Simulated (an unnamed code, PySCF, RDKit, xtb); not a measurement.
# Which structure has the formula CH4AgAl?, part 2 of 2

Given the formula CH4AgAl and nothing else, which arrangement of the atoms is the most stable in the gas at 298.15 K, and what are its properties?

xtb, the unnamed code and PySCF; isolated molecules. The steps go on from the part before.

### 11 c251 at CCSD(T)/def2-TZVP

input.yaml

```yaml
crystal:
  periodic: [false, false, false]
  atoms:
    - {symbol: C, position_ang: [-0.927866, -0.356463, 1.727605]}
    - {symbol: Ag, position_ang: [0.858264, -0.984109, -2.194329]}
    - {symbol: Al, position_ang: [0.051541, -0.770145, 0.084562]}
    - {symbol: H, position_ang: [-0.254290, -0.041166, 2.545094]}
    - {symbol: H, position_ang: [-1.498414, -1.227954, 2.097525]}
    - {symbol: H, position_ang: [-1.653883, 0.462725, 1.571879]}
    - {symbol: H, position_ang: [1.090639, -0.903138, -3.846715]}
basis:
  gaussian:
    orbitals: def2-TZVP
total_charge: 0
correlation:
  method: ccsd_t
  frozen_orbitals: {Ag: 0, Al: 5, H: 0, C: 1}
```

Launch:

```console
dft run input.yaml --threads 1 --pin off --max-ram 2610MiB --events-out events.jsonl --progress --plain --runs-dir runs
```

Log (excerpt; [...] marks lines left out):

```text
Warning: RAYON_NUM_THREADS=1 ignored (pool sized by the plan → 1); use --threads N
Functional definition: HF
  name "HF"
[...]
1012 factors; integrals over basis functions are off by at most 9.0e-4 eV
[...]
mean field -11651.99050812 eV, -428.2027531704 hartree, gradient 2.6e-6 eV, S^2 0.000000; 0 other end points of the search recorded, 0 dependent functions left out
6 core orbitals not correlated, not the lowest: weight in the atoms' cores, before any rotation towards them, 1.000 or more for the frozen orbitals, at most 0.000 for the correlated occupied ones
reference -11651.99050812 eV, -428.2027531704 hartree; 15, 15 occupied and 111, 111 virtual orbitals, 1012 factors
second order -20.50000159 eV of doubles, -0.00000000 eV of singles
cycle   1  -19.66587869 eV  change    8.3e-1 eV  update   1.4e-1
[...]
cycle  12  -20.39811490 eV  change   -1.5e-5 eV  update   2.1e-5
perturbative correction -0.64779354 eV, -0.0238059736 hartree
Total energy: -11673.03641656 eV, -428.9761760403 hartree
```

It took 39 s on 1 thread of Arm Neoverse V2, shared host; peak memory 0.84 GiB.

### 12 Free energies and the winner

Energies in kcal/mol from c892a; G adds the thermal terms to the CCSD(T)/def2-TZVP energy. The columns left of the relaxed level are at the tight-binding geometries.

| label | SMILES | spin | GFN2-xTB | HF/STO-3G | r2SCAN-D4/def2-SVP | r2SCAN-D4/def2-SVP, relaxed | HF/def2-TZVP | MP2/def2-TZVP | CCSD(T)/def2-TZVP | G | share at equilibrium | T1 |
| --- | --- | --- | --- | --- | --- | --- | --- | --- | --- | --- | --- | --- |
| c892a | [CH3][AlH][Ag] | singlet | 0.0 | 0.0 | 0.0 | 0.0 | 0.0 | 0.0 | 0.0 | 0.0 | 100.0 % | 0.019 |
| c252 | [CH2]1[AlH2][Ag]1 ‡ | singlet | 17.4 | 15.7 | 31.7 | 22.9 | 23.7 | 19.0 | 20.8 | 19.4 | < 0.1 % | 0.019 |
| c251 | [CH3][Al][AgH] ‡ | singlet | -4.2 | 8.2 | 32.4 | 22.2 | 27.4 | 21.9 | 22.6 | 21.4 | < 0.1 % | 0.018 |

‡ marks the bonded skeleton alone, with all bonds drawn single: no Lewis structure was assigned that passes a check against the bond lengths.

Lowest found: c892a, `[CH3][AlH][Ag]`, a singlet of point group Cs. Bond lengths: C1–Al3 1.963 Å, Ag2–Al3 2.426 Å, C1–H4 1.101 Å, C1–H5 1.106 Å, C1–H6 1.106 Å, Al3–H7 1.602 Å. Angles: C1–Al3–Ag2 123.9°, C1–Al3–H7 116.1°, Ag2–Al3–H7 120.0°, Al3–C1–H4 115.0°, Al3–C1–H5 109.9°, Al3–C1–H6 109.8°, H4–C1–H5 107.9°, H4–C1–H6 107.9°, H5–C1–H6 105.9°.

```xyz
7

C    -1.4123    0.2260    0.6628
Ag    0.3896    1.9206   -2.3248
Al   -0.0604    1.4961    0.0212
H    -1.9736   -0.2950   -0.1276
H    -2.1409    0.7481    1.3102
H    -0.9344   -0.5393    1.3018
H     0.7684    2.2734    1.1504
```

### 13 Density, orbitals and dipole (PBE0/def2-TZVPD)

input.yaml

```yaml
basis:
  gaussian: {orbitals: def2-TZVPD}
crystal:
  periodic: [false, false, false]
  atoms:
    - {symbol: C, position_ang: [-1.412339, 0.226014, 0.662785]}
    - {symbol: Ag, position_ang: [0.389646, 1.920613, -2.324802]}
    - {symbol: Al, position_ang: [-0.060385, 1.496068, 0.021191]}
    - {symbol: H, position_ang: [-1.973597, -0.295047, -0.127649]}
    - {symbol: H, position_ang: [-2.140886, 0.748055, 1.310228]}
    - {symbol: H, position_ang: [-0.934368, -0.539298, 1.301836]}
    - {symbol: H, position_ang: [0.768450, 2.273378, 1.150396]}
total_charge: 0
hamiltonian: {xc: {name: PBE0}}
output: {forces: true, orbitals: {seedname: orbitals}}
```

Launch:

```console
dft run input.yaml --threads 1 --pin off --max-ram 2610MiB --events-out events.jsonl --progress --plain --runs-dir runs
```

Log (excerpt; [...] marks lines left out):

```text
Warning: RAYON_NUM_THREADS=1 ignored (pool sized by the plan → 1); use --threads N
Functional definition: PBE0
  name "PBE0"
[...]
1058 factors; their error is unknown
[...]
mean field -11695.20264087 eV, -429.7907697591 hartree, gradient 1.9e-5 eV, S^2 0.000000; 0 other end points of the search recorded, 0 dependent functions left out
[...]
reference -11695.20268101 eV, -429.7907712340 hartree; 21, 21 occupied and 135, 135 virtual orbitals, 1058 factors
Total energy: -11695.20268101 eV, -429.7907712340 hartree
Atom 0 at    -1.412339     0.226014     0.662785 Å, force    -0.212569    -0.199670     0.155455 eV/Å
Atom 1 at     0.389646     1.920613    -2.324802 Å, force     0.033207     0.031119    -0.168889 eV/Å
Atom 2 at    -0.060385     1.496068     0.021191 Å, force    -0.056200    -0.051754     0.164317 eV/Å
Atom 3 at    -1.973597    -0.295047    -0.127649 Å, force     0.176436     0.163630     0.203861 eV/Å
Atom 4 at    -2.140886     0.748055     1.310228 Å, force     0.189708    -0.122322    -0.176482 eV/Å
Atom 5 at    -0.934368    -0.539298     1.301836 Å, force    -0.111123     0.197638    -0.174120 eV/Å
Atom 6 at     0.768450     2.273378     1.150396 Å, force    -0.019459    -0.018640    -0.004142 eV/Å
Dipole moment:    -0.022516    -0.020915    -0.343684 e Å
```

It took 5.4 s on 1 thread of Arm Neoverse V2, shared host.

### 14 Frequencies after a tight-binding relaxation (GFN2-xTB)

start.xyz

```xyz
7
c892a
C     -1.412339     0.226014     0.662785
Ag     0.389646     1.920613    -2.324802
Al    -0.060385     1.496068     0.021191
H     -1.973597    -0.295047    -0.127649
H     -2.140886     0.748055     1.310228
H     -0.934368    -0.539298     1.301836
H      0.768450     2.273378     1.150396
```

Launch:

```console
xtb start.xyz --gfn 2 --ohess tight
```

Log (excerpt; [...] marks lines left out):

```text
* xtb version 6.7.1
[...]
          :  # basis functions                  28          :
[...]
          :  # electrons                        22          :
[...]
          :  Hamiltonian                  GFN2-xTB          :
[...]
          :  net charge                          0          :
          :  unpaired electrons                  0          :
[...]
   *** convergence criteria satisfied after 15 iterations ***
[...]
   *** GEOMETRY OPTIMIZATION CONVERGED AFTER 9 ITERATIONS ***
[...]
   *** convergence criteria satisfied after 3 iterations ***
[...]
         ::                     SUMMARY                     ::
         :::::::::::::::::::::::::::::::::::::::::::::::::::::
         :: total energy              -9.125969159196 Eh    ::
         :: gradient norm              0.000277203114 Eh/a0 ::
         :: HOMO-LUMO gap              3.358882690416 eV    ::
         ::.................................................::
         :: SCC energy                -9.195338757412 Eh    ::
         :: -> isotropic ES            0.025842166164 Eh    ::
         :: -> anisotropic ES          0.005723518597 Eh    ::
         :: -> anisotropic XC         -0.031164845468 Eh    ::
         :: -> dispersion             -0.003069096770 Eh    ::
         :: repulsion energy           0.069369598217 Eh    ::
         :: add. restraining           0.000000000000 Eh    ::
         :: total charge               0.000000000000 e     ::
         :::::::::::::::::::::::::::::::::::::::::::::::::::::
[...]
        11        2.0000           -0.3451528              -9.3921 (HOMO)
        12                         -0.2217161              -6.0332 (LUMO)
[...]
     #   Z          covCN         q      C6AA      α(0)
     1   6          3.605    -0.222    25.572     7.308
     2  47          0.902    -0.048   263.677    33.669
     3  13          2.604     0.248    96.893    20.120
     4   1          0.924     0.057     2.233     2.337
     5   1          0.924     0.066     2.130     2.282
     6   1          0.924     0.066     2.132     2.284
     7   1          0.867    -0.167     8.682     4.615
[...]
          | TOTAL ENERGY               -9.125969159196 Eh   |
          | TOTAL ENTHALPY             -9.080426489724 Eh   |
          | TOTAL FREE ENERGY          -9.116643701407 Eh   |
          | GRADIENT NORM               0.000277197122 Eh/α |
[...]
```

### 15 Electronic excitations (TD-B3LYP/def2-SVPD)

An in-house driver calls PySCF's response routines at TD-B3LYP/def2-SVPD; it has no typed input.

Log:

```text
coarse grid: 29632 points
cycle   1  E = -428.6576258521  dE = -1.131e+01  |g| = 1.911e+00  |ddm| = 8.094e+00
cycle   2  E = -395.4901674905  dE =  3.317e+01  |g| = 5.673e+00  |ddm| = 1.025e+02
cycle   3  E = -428.8711327580  dE = -3.338e+01  |g| = 1.476e+00  |ddm| = 1.023e+02
cycle   4  E = -429.6612671517  dE = -7.901e-01  |g| = 9.124e-01  |ddm| = 2.996e+00
cycle   5  E = -429.8706616297  dE = -2.094e-01  |g| = 1.626e-01  |ddm| = 1.896e+00
cycle   6  E = -429.8806199162  dE = -9.958e-03  |g| = 9.140e-02  |ddm| = 5.365e-01
cycle   7  E = -429.8825188789  dE = -1.899e-03  |g| = 3.410e-02  |ddm| = 1.698e-01
cycle   8  E = -429.8827990776  dE = -2.802e-04  |g| = 5.962e-03  |ddm| = 4.102e-02
cycle   9  E = -429.8828105019  dE = -1.142e-05  |g| = 2.538e-03  |ddm| = 1.051e-02
cycle  10  E = -429.8828124743  dE = -1.972e-06  |g| = 6.172e-04  |ddm| = 5.036e-03
final grid: 59032 points
cycle  11  E = -429.8827849508  dE = -4.600e-08  |g| = 6.373e-04  |ddm| = 2.512e-03
cycle  12  E = -429.8827849467  dE =  4.052e-09  |g| = 6.747e-04  |ddm| = 1.503e-03
cycle  13  E = -429.8827850367  dE = -8.999e-08  |g| = 2.641e-05  |ddm| = 7.247e-04
cycle  14  E = -429.8827850369  dE = -1.481e-10  |g| = 7.385e-06  |ddm| = 4.047e-05
converged SCF energy = -429.8827850369

Static polarisability (au): isotropic 89.552, principal 69.197 79.529 119.931

Singlet excitations
state   eV       nm        f      main configurations
  1   3.4523    359.1   0.05584   H->L+1 0.97
  2   3.8512    321.9   0.35847   H->L 0.95
  3   4.7898    258.9   0.00062   H-1->L+1 0.99
  4   4.9378    251.1   0.16174   H->L+2 0.84, H-1->L 0.10
  5   5.2280    237.2   0.11503   H-1->L 0.87, H->L+2 0.09
  6   5.6657    218.8   0.13006   H->L+4 0.82, H-5->L 0.09
  7   5.6857    218.1   0.00139   H-2->L 0.98
  8   5.6869    218.0   0.00021   H-3->L 0.99

Triplet excitations (Tamm-Dancoff, eV): 2.7624 2.7651 4.0776
```

The roots found:

| excited state | energy (eV) | strength |
| --- | --- | --- |
| 1 | 3.452 | 0.0558 |
| 2 | 3.851 | 0.3585 |
| 3 | 4.790 | 0.0006 |
| 4 | 4.938 | 0.1617 |
| 5 | 5.228 | 0.1150 |
| 6 | 5.666 | 0.1301 |
| 7 | 5.686 | 0.0014 |
| 8 | 5.687 | 0.0002 |

### 16 The cation at the same geometry (PBE0/def2-TZVPD)

Changes to input.yaml since step 13:

```diff
@@ -1,3 +1 @@
-basis:
-  gaussian: {orbitals: def2-TZVPD}
 crystal:
@@ -12,4 +10,10 @@
     - {symbol: H, position_ang: [0.768450, 2.273378, 1.150396]}
-total_charge: 0
-hamiltonian: {xc: {name: PBE0}}
-output: {forces: true, orbitals: {seedname: orbitals}}
+basis:
+  gaussian:
+    orbitals: def2-TZVPD
+total_charge: 1
+hamiltonian:
+  xc: pbe0
+magnetization:
+  spin_polarized: true
+  initial_magnetization: 1
```

Launch:

```console
dft run input.yaml --threads 1 --pin off --max-ram 2610MiB --events-out events.jsonl --progress --plain --runs-dir runs
```

Log:

```text
Warning: RAYON_NUM_THREADS=1 ignored (pool sized by the plan → 1); use --threads N
Functional definition: PBE0
  name "PBE0"
  parameter a = 0.25
  parameter kappa = 0.804
  parameter beta = 0.06672455060314922
  exchange = (1 - a)*pbe_x(kappa = kappa, mu = beta*pi^2/3) + a*exact_x
  correlation = pbe_c(beta = beta)
1058 factors; their error is unknown
mean field evaluation 1: about -11672.1831 eV, gradient 6.3e1 eV
mean field evaluation 2: about -11648.7139 eV, gradient 9.7e1 eV
mean field evaluation 4: about -11687.0244 eV, gradient 5.2e0 eV
mean field evaluation 8: about -11687.1410 eV, gradient 1.8e-1 eV
mean field evaluation 16: about -11687.1717 eV, gradient 2.3e-4 eV
mean field -11687.17166638 eV, -429.4956368900 hartree, gradient 4.7e-5 eV, S^2 0.755327; 2 other end points of the search recorded, 0 dependent functions left out
reference -11687.17170683 eV, -429.4956383765 hartree; 21, 20 occupied and 135, 136 virtual orbitals, 1058 factors
Total energy: -11687.17170683 eV, -429.4956383765 hartree
```

Run time: 9.3 s. Hardware: 1 thread of Arm Neoverse V2, shared host.

Difference from the parent: 8.03 eV.

### 17 The anion at the same geometry (PBE0/def2-TZVPD)

Changes to input.yaml since step 16:

```diff
@@ -13,5 +13,3 @@
     orbitals: def2-TZVPD
-total_charge: 1
-hamiltonian:
-  xc: pbe0
+total_charge: -1
 magnetization:
@@ -19 +17,5 @@
   initial_magnetization: 1
+hamiltonian:
+  xc: {name: PBE0}
+scf:
+  lower_state_search: "off"
```

Launch:

```console
dft run input.yaml --threads 1 --pin off --max-ram 2610MiB --events-out events.jsonl --progress --plain --runs-dir runs
```

Log (excerpt; [...] marks lines left out):

```text
Warning: RAYON_NUM_THREADS=1 ignored (pool sized by the plan → 1); use --threads N
Functional definition: PBE0
  name "PBE0"
[...]
1058 factors; their error is unknown
[...]
mean field -11695.38706181 eV, -429.7975471033 hartree, gradient 7.3e-6 eV, S^2 0.758320; 0 other end points of the search recorded, 0 dependent functions left out
reference -11695.38710007 eV, -429.7975485093 hartree; 22, 21 occupied and 134, 135 virtual orbitals, 1058 factors
Total energy: -11695.38710007 eV, -429.7975485093 hartree
Checks for a lower state left out: stability, starts, cluster_reference, orbital_swaps, neighbouring_geometries, increment
```

Run time: 6.3 s. Hardware: 1 thread of Arm Neoverse V2, shared host.

Parent less the species with the added electron: 0.18 eV.

### 18 The triplet at the same geometry (PBE0/def2-TZVPD)

Changes to input.yaml since step 17:

```diff
@@ -1 +1,4 @@
+basis:
+  gaussian:
+    orbitals: def2-TZVPD
 crystal:
@@ -10,12 +13,6 @@
     - {symbol: H, position_ang: [0.768450, 2.273378, 1.150396]}
-basis:
-  gaussian:
-    orbitals: def2-TZVPD
-total_charge: -1
 magnetization:
   spin_polarized: true
-  initial_magnetization: 1
+  initial_magnetization: 2
 hamiltonian:
-  xc: {name: PBE0}
-scf:
-  lower_state_search: "off"
+  xc: pbe0
```

Launch:

```console
dft run input.yaml --threads 1 --pin off --max-ram 2610MiB --events-out events.jsonl --progress --plain --runs-dir runs
```

Log:

```text
Warning: RAYON_NUM_THREADS=1 ignored (pool sized by the plan → 1); use --threads N
Functional definition: PBE0
  name "PBE0"
  parameter a = 0.25
  parameter kappa = 0.804
  parameter beta = 0.06672455060314922
  exchange = (1 - a)*pbe_x(kappa = kappa, mu = beta*pi^2/3) + a*exact_x
  correlation = pbe_c(beta = beta)
1058 factors; their error is unknown
mean field evaluation 1: about -11685.0966 eV, gradient 4.0e1 eV
mean field evaluation 2: about -11664.1671 eV, gradient 6.0e1 eV
mean field evaluation 4: about -11692.3001 eV, gradient 7.2e0 eV
mean field evaluation 8: about -11692.5110 eV, gradient 2.2e-1 eV
mean field evaluation 16: about -11692.5417 eV, gradient 2.0e-3 eV
mean field evaluation 32: about -11692.5417 eV, gradient 1.2e-5 eV
mean field -11692.54171050 eV, -429.6929823716 hartree, gradient 6.8e-6 eV, S^2 2.006108; 5 other end points of the search recorded, 0 dependent functions left out
reference -11692.54175191 eV, -429.6929838932 hartree; 22, 20 occupied and 134, 136 virtual orbitals, 1058 factors
Total energy: -11692.54175191 eV, -429.6929838932 hartree
```

Run time: 30 s. Hardware: 1 thread of Arm Neoverse V2, shared host; peak memory 0.53 GiB.

It lies 2.66 eV above the singlet.

### 19 Stability of the closed-shell solution (PBE0/def2-SVP)

mol.xyz

```xyz
7
CH4AgAl
C     -1.412339     0.226014     0.662785
Ag     0.389646     1.920613    -2.324802
Al    -0.060385     1.496068     0.021191
H     -1.973597    -0.295047    -0.127649
H     -2.140886     0.748055     1.310228
H     -0.934368    -0.539298     1.301836
H      0.768450     2.273378     1.150396
```

run.py

```python
from pyscf import gto, dft

mol = gto.M(
    atom='mol.xyz',
    spin=0,
    ecp={'Ag': 'def2-svp'},
    verbose=3,
    basis='def2-svp',
    max_memory=1860,
)

myscf = dft.RKS(mol)
myscf.xc = 'pbe0'
myscf = myscf.density_fit(auxbasis='def2-universal-jkfit')
myscf.max_cycle = 100
myscf.grids.level = 3
myscf.kernel()
if not myscf.converged:
    myscf = myscf.newton().run(myscf.mo_coeff, myscf.mo_occ)

energy = myscf.e_tot
print('E(%s) = %.9f' % ('PBE0', energy))
mo_i, mo_e, stable_i, stable_e = myscf.stability(internal=True, external=True, return_status=True)
print('stable: internal', stable_i, 'external', stable_e)
```

Launch:

```console
OMP_NUM_THREADS=1 python run.py
```

Log:

```text
converged SCF energy = -429.624632627155
E(PBE0) = -429.624632627
<class 'pyscf.df.df_jk.DFRKS'> wavefunction is stable in the internal stability analysis
<class 'pyscf.df.df_jk.DFRKS'> wavefunction is stable in the real -> complex stability analysis
<class 'pyscf.df.df_jk.DFRKS'> wavefunction is stable in the RHF/RKS -> UHF/UKS stability analysis
stable: internal True external True
```

### 20 Summary of results

What follows sums up all 2 parts.

| quantity | value |
| --- | --- |
| lowest structure found | [CH3][AlH][Ag], singlet, Cs |
| next finalist | [CH2]1[AlH2][Ag]1 ‡, singlet, 19.4 kcal/mol higher in G |
| share at equilibrium, among the finalists | 100.0 % |
| funnel | 21 starts, 14 minima at GFN2-xTB, 8 screening runs, 3 relaxed, 3 ranked |
| harmonic wavenumbers, lowest and highest (r2SCAN-D4/def2-SVP) | 44 and 3144 cm⁻¹ |
| rotational constants, same geometry | 0.6675, 0.05959, 0.05527 cm⁻¹ |
| dipole moment (PBE0/def2-TZVPD) | 1.66 D |
| HOMO energy (PBE0/def2-TZVPD) | -6.08 eV |
| LUMO energy (PBE0/def2-TZVPD) | -1.56 eV |
| HOMO–LUMO gap (PBE0/def2-TZVPD) | 4.52 eV |
| lowest excitation (TD-B3LYP/def2-SVPD) | 3.45 eV (f = 0.056) |
| lowest triplet excitation, same level, Tamm-Dancoff | 2.76 eV |
| vertical ionisation energy | 8.03 eV |
| vertical electron affinity | 0.18 eV |
| vertical triplet less singlet | +2.66 eV |

**Reading.** The search ends on `[CH3][AlH][Ag]`. The margin of 19.4 kcal/mol over the next finalist is beyond the usual error of the last level; it says nothing of structures that weren't ranked. HF/STO-3G, r2SCAN-D4/def2-SVP, r2SCAN-D4/def2-SVP, relaxed, HF/def2-TZVP and MP2/def2-TZVP already put its bonding pattern lowest among the structures in one piece; GFN2-xTB favours the singlet [CH3][Al][AgH] ‡. Spin-orbit coupling, which matters for elements this heavy, is left out. Lowest found is not proven lowest: the search is finite, and each finalist counts with one conformer. Patterns outside the rules of the enumeration were met only by chance. The lowest isomer need not be the one that is made and kept in a bottle, which depends on barriers.

‡ marks the bonded skeleton alone, with all bonds drawn single: no Lewis structure was assigned that passes a check against the bond lengths.
